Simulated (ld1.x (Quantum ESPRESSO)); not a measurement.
# Eu: generating and testing a TM potential, part 2 of 2

Aim: build the potential from the settings below, then test how well it stands in for the atom: other configurations, scattering, ghost states and the plane-wave cutoff that it needs.

ld1.x (Quantum ESPRESSO) 7.5; PBE, scalar-relativistic. Step numbers count through all parts.

**3. Testing the new file in other configurations**

Eu.test.in

```
 &input
   title='Eu', zed=63., rel=1, dft='PBE', iswitch=2,
   config='[Xe] 4f6.5 5d0.5 6s2 6p0'
 /
 &test
   file_pseudo='Eu.UPF', nconf=8,
   configts(1)='4f6.5 5d0.5 6s2 6p0',
   configts(2)='4f7 5d0 6s2 6p0',
   configts(3)='4f7 5d0 6s1 6p0',
   configts(4)='4f7 5d0 6s0 6p0',
   configts(5)='4f6 5d0 6s0 6p0',
   configts(6)='4f7 5d0 6s0 6p1',
   configts(7)='4f7 5d0 6s1.5 6p0',
   configts(8)='4f8 5d0 6s0 6p0'
 /
```

Run with:

```
$ ld1.x < Eu.test.in > Eu.test.out
```

Eu.test.out, the pseudopotential blocks, each with the warnings that came before it:

```text
     ---------------------- Testing the pseudopotential ----------------------

     Eu
     scalar relativistic calculation

     atomic number is 63.00   valence charge is  9.00
     dft =PBE   lsd =0 sic =0 latt =0  beta=0.20 tr2=1.0E-14
     mesh =1261 r(mesh) = 100.16965 xmin = -7.00 dx = 0.01250

     n l     nl             e AE (Ry)        e PS (Ry)    De AE-PS (Ry)
     4 3     4F   1( 6.50)       -0.39840       -0.39839       -0.00001
     3 2     5D   1( 0.50)       -0.15478       -0.15478       -0.00000
     1 0     6S   1( 2.00)       -0.28437       -0.28437        0.00000
     2 1     6P   1( 0.00)       -0.09438       -0.09438       -0.00000

     eps = 4.7E-15  iter =  8

     Etot =  -21688.051808 Ry,  -10844.025904 Ha, -295080.977338 eV
     Etotps =  -163.312256 Ry,     -81.656128 Ha,   -2221.976441 eV

     Ekin =     180.627118 Ry,      90.313559 Ha,    2457.557136 eV
     Encl =    -150.835524 Ry,     -75.417762 Ha,   -2052.221858 eV
     Ehrt =      52.303052 Ry,      26.151526 Ha,     711.619274 eV
     Ecxc =    -129.654748 Ry,     -64.827374 Ha,   -1764.042718 eV
     (Ecc =    -108.648594 Ry,     -54.324297 Ha,   -1478.239431 eV)
     Epseu=    -115.752153 Ry,     -57.876077 Ha,   -1574.888276 eV

     ---------------------- End of pseudopotential test ----------------------

     ---------------------- Testing the pseudopotential ----------------------

     Eu
     scalar relativistic calculation

     atomic number is 63.00   valence charge is  9.00
     dft =PBE   lsd =0 sic =0 latt =0  beta=0.20 tr2=1.0E-14
     mesh =1261 r(mesh) = 100.16965 xmin = -7.00 dx = 0.01250

     n l     nl             e AE (Ry)        e PS (Ry)    De AE-PS (Ry)
     4 3     4F   1( 7.00)       -0.19965       -0.15292       -0.04673  !
     3 2     5D   1( 0.00)       -0.11443       -0.10902       -0.00541  !
     1 0     6S   1( 2.00)       -0.26626       -0.26837        0.00211
     2 1     6P   1( 0.00)       -0.08792       -0.09001        0.00210

     eps = 7.9E-15  iter = 12

     Etot =  -21688.134426 Ry,  -10844.067213 Ha, -295082.101416 eV
     Etotps =  -163.382131 Ry,     -81.691066 Ha,   -2222.927142 eV
     dEtot_ae =      -0.082618 Ry
     dEtot_ps =      -0.069875 Ry,   Delta E=      -0.012743 Ry

     Ekin =     185.612432 Ry,      92.806216 Ha,    2525.385791 eV
     Encl =    -153.854236 Ry,     -76.927118 Ha,   -2093.293527 eV
     Ehrt =      54.024106 Ry,      27.012053 Ha,     735.035404 eV
     Ecxc =    -130.164839 Ry,     -65.082420 Ha,   -1770.982859 eV
     (Ecc =    -108.648594 Ry,     -54.324297 Ha,   -1478.239431 eV)
     Epseu=    -118.999594 Ry,     -59.499797 Ha,   -1619.071951 eV

     ---------------------- End of pseudopotential test ----------------------

     ---------------------- Testing the pseudopotential ----------------------

     Eu
     scalar relativistic calculation

     atomic number is 63.00   valence charge is  9.00
     dft =PBE   lsd =0 sic =0 latt =0  beta=0.20 tr2=1.0E-14
     mesh =1261 r(mesh) = 100.16965 xmin = -7.00 dx = 0.01250

     n l     nl             e AE (Ry)        e PS (Ry)    De AE-PS (Ry)
     4 3     4F   1( 7.00)       -0.65419       -0.60046       -0.05373  !
     3 2     5D   1( 0.00)       -0.52385       -0.51662       -0.00723  !
     1 0     6S   1( 1.00)       -0.62670       -0.62962        0.00293
     2 1     6P   1( 0.00)       -0.39243       -0.39617        0.00373

     eps = 1.5E-15  iter = 12

     Etot =  -21687.692061 Ry,  -10843.846031 Ha, -295076.082731 eV
     Etotps =  -162.937155 Ry,     -81.468578 Ha,   -2216.872935 eV
     dEtot_ae =       0.359747 Ry
     dEtot_ps =       0.375101 Ry,   Delta E=      -0.015354 Ry

     Ekin =     186.012841 Ry,      93.006421 Ha,    2530.833635 eV
     Encl =    -149.873723 Ry,     -74.936862 Ha,   -2039.135887 eV
     Ehrt =      50.278588 Ry,      25.139294 Ha,     684.075037 eV
     Ecxc =    -129.912081 Ry,     -64.956040 Ha,   -1767.543903 eV
     (Ecc =    -108.648594 Ry,     -54.324297 Ha,   -1478.239431 eV)
     Epseu=    -119.442780 Ry,     -59.721390 Ha,   -1625.101816 eV

     ---------------------- End of pseudopotential test ----------------------

     Warning: n=2, l=1 expected 0 nodes, found 1
     ---------------------- Testing the pseudopotential ----------------------

     Eu
     scalar relativistic calculation

     atomic number is 63.00   valence charge is  9.00
     dft =PBE   lsd =0 sic =0 latt =0  beta=0.20 tr2=1.0E-14
     mesh =1261 r(mesh) = 100.16965 xmin = -7.00 dx = 0.01250

     n l     nl             e AE (Ry)        e PS (Ry)    De AE-PS (Ry)
     4 3     4F   1( 7.00)       -1.18690       -1.13290       -0.05401  !
     3 2     5D   1( 0.00)       -1.00115       -0.99798       -0.00317
     1 0     6S   1( 0.00)       -1.02646       -1.03600        0.00954  !
     2 1     6P   1( 0.00)       -0.72712       -0.72712        0.00000

     eps = 8.5E-15  iter = 10

     Etot =  -21686.866256 Ry,  -10843.433128 Ha, -295064.847080 eV
     Etotps =  -162.106331 Ry,     -81.053165 Ha,   -2205.568989 eV
     dEtot_ae =       1.185552 Ry
     dEtot_ps =       1.205926 Ry,   Delta E=      -0.020373 Ry

     Ekin =     186.598038 Ry,      93.299019 Ha,    2538.795640 eV
     Encl =    -145.112482 Ry,     -72.556241 Ha,   -1974.355899 eV
     Ehrt =      46.307663 Ry,      23.153831 Ha,     630.047850 eV
     Ecxc =    -129.641710 Ry,     -64.820855 Ha,   -1763.865320 eV
     (Ecc =    -108.648594 Ry,     -54.324297 Ha,   -1478.239431 eV)
     Epseu=    -120.257839 Ry,     -60.128920 Ha,   -1636.191260 eV

     ---------------------- End of pseudopotential test ----------------------

     Warning: n=1, l=0 expected 0 nodes, found 1
     ---------------------- Testing the pseudopotential ----------------------

     Eu
     scalar relativistic calculation

     atomic number is 63.00   valence charge is  9.00
     dft =PBE   lsd =0 sic =0 latt =0  beta=0.20 tr2=1.0E-14
     mesh =1261 r(mesh) = 100.16965 xmin = -7.00 dx = 0.01250

     n l     nl             e AE (Ry)        e PS (Ry)    De AE-PS (Ry)
     4 3     4F   1( 6.00)       -2.43265       -2.57724        0.14459  !
     3 2     5D   1( 0.00)       -1.80639       -1.86536        0.05897  !
     1 0     6S   1( 0.00)       -1.63452       -2.06808        0.43356  !
     2 1     6P   1( 0.00)       -1.24859       -1.24859        0.00000

     eps = 9.9E-17  iter =  7

     Etot =  -21685.072764 Ry,  -10842.536382 Ha, -295040.445375 eV
     Etotps =  -160.282940 Ry,     -80.141470 Ha,   -2180.760499 eV
     dEtot_ae =       2.979044 Ry
     dEtot_ps =       3.029316 Ry,   Delta E=      -0.050272 Ry

     Ekin =     173.854850 Ry,      86.927425 Ha,    2365.415740 eV
     Encl =    -129.891854 Ry,     -64.945927 Ha,   -1767.268698 eV
     Ehrt =      36.822102 Ry,      18.411051 Ha,     500.990217 eV
     Ecxc =    -127.700543 Ry,     -63.850271 Ha,   -1737.454397 eV
     (Ecc =    -108.648594 Ry,     -54.324297 Ha,   -1478.239431 eV)
     Epseu=    -113.367496 Ry,     -56.683748 Ha,   -1542.443361 eV

     ---------------------- End of pseudopotential test ----------------------

     BEWARE! Errors in PS-KS equations
     ---------------------- Testing the pseudopotential ----------------------

     Eu
     scalar relativistic calculation

     atomic number is 63.00   valence charge is  9.00
     dft =PBE   lsd =0 sic =0 latt =0  beta=0.20 tr2=1.0E-14
     mesh =1261 r(mesh) = 100.16965 xmin = -7.00 dx = 0.01250

     n l     nl             e AE (Ry)        e PS (Ry)    De AE-PS (Ry)
     4 3     4F   1( 7.00)       -0.74544       -0.69555       -0.04989  !
     3 2     5D   1( 0.00)       -0.59438       -0.58911       -0.00527  !
     1 0     6S   1( 0.00)       -0.67915       -0.68248        0.00333
     2 1     6P   1( 1.00)       -0.44195       -0.44436        0.00240

     eps = 4.5E-15  iter = 16

     Etot =  -21687.456187 Ry,  -10843.728094 Ha, -295072.873505 eV
     Etotps =  -162.701206 Ry,     -81.350603 Ha,   -2213.662677 eV
     dEtot_ae =       0.595621 Ry
     dEtot_ps =       0.611050 Ry,   Delta E=      -0.015430 Ry

     Ekin =     186.492262 Ry,      93.246131 Ha,    2537.356481 eV
     Encl =    -149.021033 Ry,     -74.510516 Ha,   -2027.534442 eV
     Ehrt =      49.560303 Ry,      24.780152 Ha,     674.302275 eV
     Ecxc =    -129.840856 Ry,     -64.920428 Ha,   -1766.574847 eV
     (Ecc =    -108.648594 Ry,     -54.324297 Ha,   -1478.239431 eV)
     Epseu=    -119.891881 Ry,     -59.945941 Ha,   -1631.212144 eV

     ---------------------- End of pseudopotential test ----------------------

     ---------------------- Testing the pseudopotential ----------------------

     Eu
     scalar relativistic calculation

     atomic number is 63.00   valence charge is  9.00
     dft =PBE   lsd =0 sic =0 latt =0  beta=0.20 tr2=1.0E-14
     mesh =1261 r(mesh) = 100.16965 xmin = -7.00 dx = 0.01250

     n l     nl             e AE (Ry)        e PS (Ry)    De AE-PS (Ry)
     4 3     4F   1( 7.00)       -0.41607       -0.36559       -0.05048  !
     3 2     5D   1( 0.00)       -0.30942       -0.30283       -0.00659  !
     1 0     6S   1( 1.50)       -0.44062       -0.44300        0.00238
     2 1     6P   1( 0.00)       -0.23383       -0.23672        0.00289

     eps = 7.2E-15  iter = 12

     Etot =  -21687.958331 Ry,  -10843.979166 Ha, -295079.705522 eV
     Etotps =  -163.204836 Ry,     -81.602418 Ha,   -2220.514912 eV
     dEtot_ae =       0.093477 Ry
     dEtot_ps =       0.107420 Ry,   Delta E=      -0.013944 Ry

     Ekin =     185.793898 Ry,      92.896949 Ha,    2527.854758 eV
     Encl =    -151.964565 Ry,     -75.982283 Ha,   -2067.583243 eV
     Ehrt =      52.191567 Ry,      26.095783 Ha,     710.102440 eV
     Ecxc =    -130.041498 Ry,     -65.020749 Ha,   -1769.304715 eV
     (Ecc =    -108.648594 Ry,     -54.324297 Ha,   -1478.239431 eV)
     Epseu=    -119.184237 Ry,     -59.592118 Ha,   -1621.584152 eV

     ---------------------- End of pseudopotential test ----------------------

     BEWARE! Errors in PS-KS equations
     Warning: n=3, l=2 expected 0 nodes, found 2
     Warning: n=4, l=3 expected 0 nodes, found 1
     ---------------------- Testing the pseudopotential ----------------------

     Eu
     scalar relativistic calculation

     atomic number is 63.00   valence charge is  9.00
     dft =PBE   lsd =0 sic =0 latt =0  beta=0.20 tr2=1.0E-14
     mesh =1261 r(mesh) = 100.16965 xmin = -7.00 dx = 0.01250

     n l     nl             e AE (Ry)        e PS (Ry)    De AE-PS (Ry)
     4 3     4F   1( 8.00)       -0.25317       -0.07595       -0.17722  !
     3 2     5D   1( 0.00)       -0.37376       -0.37376        0.00000
     1 0     6S   1( 0.00)       -0.53185       -0.53185        0.00000
     2 1     6P   1( 0.00)       -0.32737       -0.32737        0.00000

     eps = 1.8E-23  iter =  4

     Etot =  -21687.550412 Ry,  -10843.775206 Ha, -295074.155500 eV
     Etotps =  -109.256193 Ry,     -54.628097 Ha,   -1486.506237 eV
     dEtot_ae =       0.501396 Ry
     dEtot_ps =      54.056063 Ry,   Delta E=     -53.554667 Ry

     Ekin =      -0.607599 Ry,      -0.303800 Ha,      -8.266806 eV
     Encl =       0.000000 Ry,       0.000000 Ha,       0.000000 eV
     Ehrt =       0.000000 Ry,       0.000000 Ha,       0.000000 eV
     Ecxc =    -108.648594 Ry,     -54.324297 Ha,   -1478.239431 eV
     (Ecc =    -108.648594 Ry,     -54.324297 Ha,   -1478.239431 eV)

     ---------------------- End of pseudopotential test ----------------------
```

2 tests gave no usable energy difference (4f7 5d0 6s0 6p1; 4f8 5d0 6s0 6p0).

The tests as a table, with energies relative to 4f6.5 5d0.5 6s2 6p0. A star marks tests that logged a warning.

| valence configuration | charge | ΔE all-electron (eV) | error AE − PS (meV) |
| --- | --- | --- | --- |
| 4f7 5d0 6s2 6p0 | 0 | -1.124 | -173 |
| 4f7 5d0 6s1 6p0 | +1 | 4.895 | -209 |
| 4f7 5d0 6s0 6p0 * | +2 | 16.130 | -277 |
| 4f6 5d0 6s0 6p0 * | +3 | 40.532 | -684 |
| 4f7 5d0 6s1.5 6p0 | +0.5 | 1.272 | -190 |

**4. Logarithmic derivatives**

Taken from the files of the generation run. The phase is arctan(r·u′/u) with u = r·R, unwrapped, with energies in Ry. A pole is an energy at which the radial function vanishes at the test radius. The pseudo phase is shifted by a multiple of π to meet the all-electron one at the reference energy. Levels narrower than the energy grid can be missing from the poles. The last column is the largest difference on the grid between −1 and +1 Ry.

| channel | radius (bohr) | reference (Ry) | poles AE | poles PS | window around the reference with phases within 0.05 rad (Ry) | largest difference near zero (rad) |
| --- | --- | --- | --- | --- | --- | --- |
| s | 4.54 | -0.28 | 0.18, 2.94 | 0.16, 1.41, 3.80 | below 0.6 | 0.451 |
| p | 4.54 | -0.09 | -1.85, 0.74, 3.71 | 0.67, 2.51 | -1.8 to 1.0 | 0.039 |
| d | 4.54 | -0.15 | -0.02, 1.88 | -0.02, 1.86, 4.91 | below 2.9 | 0.015 |
| f | 4.54 | -0.40 | -0.38, 1.42, 3.73 | -0.38, 1.44, 3.88 | below 2.1 | 0.021 |

Phases (rad) along the scan:

```csv
E (Ry),s AE,s PS,p AE,p PS
-2.00,1.394,1.394,1.395,-1.739
-1.52,1.357,1.357,-1.765,-1.770
-1.04,1.278,1.277,-1.821,-1.824
-0.56,0.906,0.903,-1.960,-1.963
-0.08,-1.382,-1.384,-3.042,-3.042
0.40,-1.657,-1.679,-4.558,-4.571
0.88,-1.852,-2.303,-4.751,-4.790
1.36,-3.028,-4.684,-4.884,-5.167
1.84,-4.454,-4.953,-5.281,-7.608
2.32,-4.626,-7.069,-7.405,-7.818
2.80,-4.697,-7.695,-7.720,-7.903
3.28,-4.748,-7.798,-7.808,-8.002
3.76,-4.804,-7.851,-7.859,-8.380
4.24,-4.906,-7.893,-7.903,-10.615
4.72,-5.436,-7.945,-7.960,-10.871
```

**5. Plane-wave convergence, by spherical Bessel functions**

A separate test, outside the generator: the pseudo-atom's Hamiltonian at the reference potential is diagonalised in spherical Bessel functions j_l(qr) that vanish at 20 bohr, with q² up to the cutoff.

All-electron valence levels (Ry): 6s -0.2844, 6p -0.0944, 5d -0.1548, 4f -0.3984. The lowest levels of each channel (Ry) by cutoff; the last column sums, over occupied levels, occupation times the distance from the level at 400 Ry. A positive value at high cutoff is not a bound level.

```csv
cutoff (Ry),s #1,s #2,p #1,p #2,d #1,f #1,Σ f·Δε (mRy)
8,-4.9146,-0.2841,-1.0291,-0.0943,-0.1177,0.0930,3213.1
15,-6.0407,-0.2843,-2.1795,-0.0943,-0.1525,0.0930,3195.1
25,-6.3249,-0.2844,-2.4827,-0.0943,-0.1548,0.0930,3193.9
40,-6.3610,-0.2844,-2.5243,-0.0943,-0.1548,0.0930,3193.8
55,-6.3620,-0.2844,-2.5262,-0.0943,-0.1548,0.0930,3193.8
90,-6.3620,-0.2844,-2.5263,-0.0943,-0.1548,0.0930,3193.6
120,-6.3620,-0.2844,-2.5263,-0.0943,-0.1548,0.0923,3189.2
180,-6.3620,-0.2844,-2.5263,-0.0943,-0.1548,-0.3694,188.6
230,-6.3620,-0.2844,-2.5263,-0.0943,-0.1548,-0.3976,5.3
260,-6.3620,-0.2844,-2.5263,-0.0943,-0.1548,-0.3980,2.2
400,-6.3620,-0.2844,-2.5263,-0.0943,-0.1548,-0.3984,0.0
```

The sum stays within 10 mRy from 230 Ry and within 1 mRy only somewhere over 300 Ry. The sum leaves out empty levels, which can need more. Ghost test: ghost states, bound below the all-electron valence or empty levels of the same l: s at -86.6 eV, p at -34.4 eV.

**6. Results**

This closing draws on all 2 parts.

| quantity | value |
| --- | --- |
| cutoffs for 10 and 1 mRy, occupied levels | 230 Ry and over 300 Ry |
| bound ghosts | s at -86.56 eV, p at -34.37 eV |
| largest test error (AE − PS) | -684 meV, for 4f6 5d0 6s0 6p0 (one of 4 tests with a warning) (2 tests unsolved) |
| largest phase difference near zero energy, channels read | 0.451 rad |

What this shows: A bound ghost (s, p) makes it unfit for use: electrons can fall into a state that the atom doesn't have. By total energies transferability is poor: the largest error is 684 meV on 40.5 eV, for 4f6 5d0 6s0 6p0. Of the tests 2 gave no usable energy difference, which is a warning in itself. By its cutoff, 230 Ry for the looser tolerance, it is very hard. The tighter tolerance needs over 300 Ry, and converged work needs a cutoff nearer that. The slowest occupied level is 4f: taken alone it needs 230 Ry to come within 1 mRy, against 18 Ry for 5d. Near zero energy the largest phase difference among the channels read is 0.45 rad, in the s channel. The pseudo curves have a pole with no partner nearby in the atom's: s at 1.41 Ry. At positive energy that is a spurious or a displaced resonance.

Run time: the run behind this took 2.2 s (wall time) on one thread of Arm Neoverse V1. The machine was shared, so the time is rough.
